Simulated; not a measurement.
# Tl2F: what a guessed cell relaxes into, part 2 of 3

Aim: relax a trial structure of Tl2F and see where it ends.

DFT PBE, scalar-relativistic, plane waves, PAW. Earlier steps stand in the parts before.

**4. Full relaxation**

The end of the coarse run is made exact in the group found at a tolerance of 0.06 Å and reduced to its primitive cell.

Contents of input.yaml:

```yaml
crystal:
  lattice:
    - [3.5762158107, 0.0, 0.0]
    - [-1.7881079054, 3.0970937415, 0.0]
    - [0.0, 0.0, 7.9765234804]
  atoms:
    - { symbol: Tl, position: [0.0, 0.0, 0.2874539823] }
    - { symbol: Tl, position: [0.0, 0.0, 0.7125460177] }
    - { symbol: F, position: [0.0, 0.0, 0.0] }
basis:
  ecutwfc: 420
kpoints:
  mp_grid: { grid: [12, 12, 6] }
hamiltonian:
  xc: pbe
scf:
  occupations: { method: gaussian, width: 0.1 }
output:
  forces: true
  stress: true
  eigenvalues: true
  write_density: true
  write_potential: true
  elf: true
  volumetric_format: npy
relax:
  adjacent_minimum: "off"
  f_tol: 0.01
  max_steps: 80
  cell: { stress_tol: 0.05 }
```

Started as:

```console
dft run input.yaml --threads 1 --pin off --max-ram 2560MiB --backend cpu --events-out ev --progress --plain --runs-dir out
```

The program printed, cut to the lines that bear on the results:

```text
Warning: RAYON_NUM_THREADS=1 ignored (pool sized by the plan → 1); use --threads N
[...]
Pseudopotentials: kind: paw
Pseudopotential: Tl, paw, valence charge 13, recommended cutoff 420 eV (normal), Tl.paw
Pseudopotential: F, paw, valence charge 7, recommended cutoff 420 eV (normal), F.paw
Functional definition: PBE
[...]
Crystal: 3 atoms, lattice volume = 88.347 Å³
[...]
  cell:  # Å, volume = 88.3978 Å³
    - [3.534164329032465, 2.852820448119626e-11, 0.0]
    - [-1.7670821645409382, 3.0606760900766354, 0.0]
    - [0.0, 0.0, 8.172167056929153]
  atoms:
    - { symbol: Tl, position: [7.109110133556922e-38, 1.8893033746587607e-37, 0.2802008816833678] }
    - { symbol: Tl, position: [7.188522583697391e-37, 1.484452651516103e-36, 0.719799118316632] }
    - { symbol: F, position: [-7.899433597053081e-37, -1.6733829889819788e-36, -1.8123219974209193e-20] }
```

Wall time 74 s (1 thread of Arm Neoverse N1, shared host); peak memory 0.44 GiB.

The steps of the relaxation:

```csv
step,E - E(step 1) (eV/cell),largest force component (eV/Å),pressure (GPa),volume (Å³)
1,0.0000,0.0453,0.18,88.35
2,-0.0012,0.0586,-0.13,90.43
3,-0.0048,0.0156,-0.08,89.27
4,-0.0061,0.0004,0.00,88.40
5,-0.0062,0.0006,0.00,88.40
```

Step 1 is the start. Step 5 repeats the geometry before it on a plane-wave basis chosen anew for that cell, so its energy need not be comparable with the rows above.

|  | before | after | change |
| --- | --- | --- | --- |
| a (Å) | 3.576 | 3.534 | -1.2 % |
| b (Å) | 3.576 | 3.534 | -1.2 % |
| c (Å) | 7.977 | 8.172 | +2.5 % |
| volume (Å³/atom) | 29.45 | 29.47 | +0.1 % |
| shortest distance (Å) | 2.293 | 2.290 | -0.1 % |
| space group (0.01 Å) | P6/mmm | P6/mmm | same |

Forces and stress were held to the start's 24 operations: a distortion of lower symmetry was not tested.

Density in a lattice plane of the grid's cell (edges 3.53 and 8.17 Å, at 0.000 of the third edge), which holds Tl and F.

Ten even steps from '0' (0.01 e/Å³) to '9' (14.00 e/Å³):
```
3200000002
0000000000
0000000000
1100000001
5310000013
5310000013
2100000001
0000000000
0000000000
0000000000
0000000000
0000000000
2100000001
5310000013
5310000013
1100000001
0000000000
0000000000
3200000002
9500000005
```
Columns run along the first of these edges and rows up along the second, over one cell in 10 and 20 even steps from the bottom left corner. Atoms in the plane (fractional): Tl at (0.00, 0.28), Tl at (0.00, 0.72), F at (1.00, 1.00).

ELF in the same plane.

Ten even steps from ' ' (0.01) to '@' (0.79):
```
@@@@%%==      ==%%@@
**++::..      ..::++
::::....      ....::
--====--::..::--====
    ====--..--====  
    ====--::--====  
::--++==--..--==++--
++++====::..::====++
==----::..  ..::----
....              ..
==----::..  ..::----
++++====::..::====++
::--++==--..--==++--
    ====--::--====  
    ====--..--====  
--====--::..::--====
::::....      ....::
**++::..      ..::++
@@@@%%==      ==%%@@
++@@@@**..  ..**@@@@
```
Columns run along the first of these edges and rows up along the second, over one cell in 10 and 20 even steps from the bottom left corner. Atoms in the plane (fractional): Tl at (0.00, 0.28), Tl at (0.00, 0.72), F at (1.00, 1.00).

Both are smooth fields of the valence electrons: close to the nuclei they are not physical.

The highest ELF values outside the cores: 0.82 in the shell around F, 0.6 Å from F.

[end of part 2 of 3]
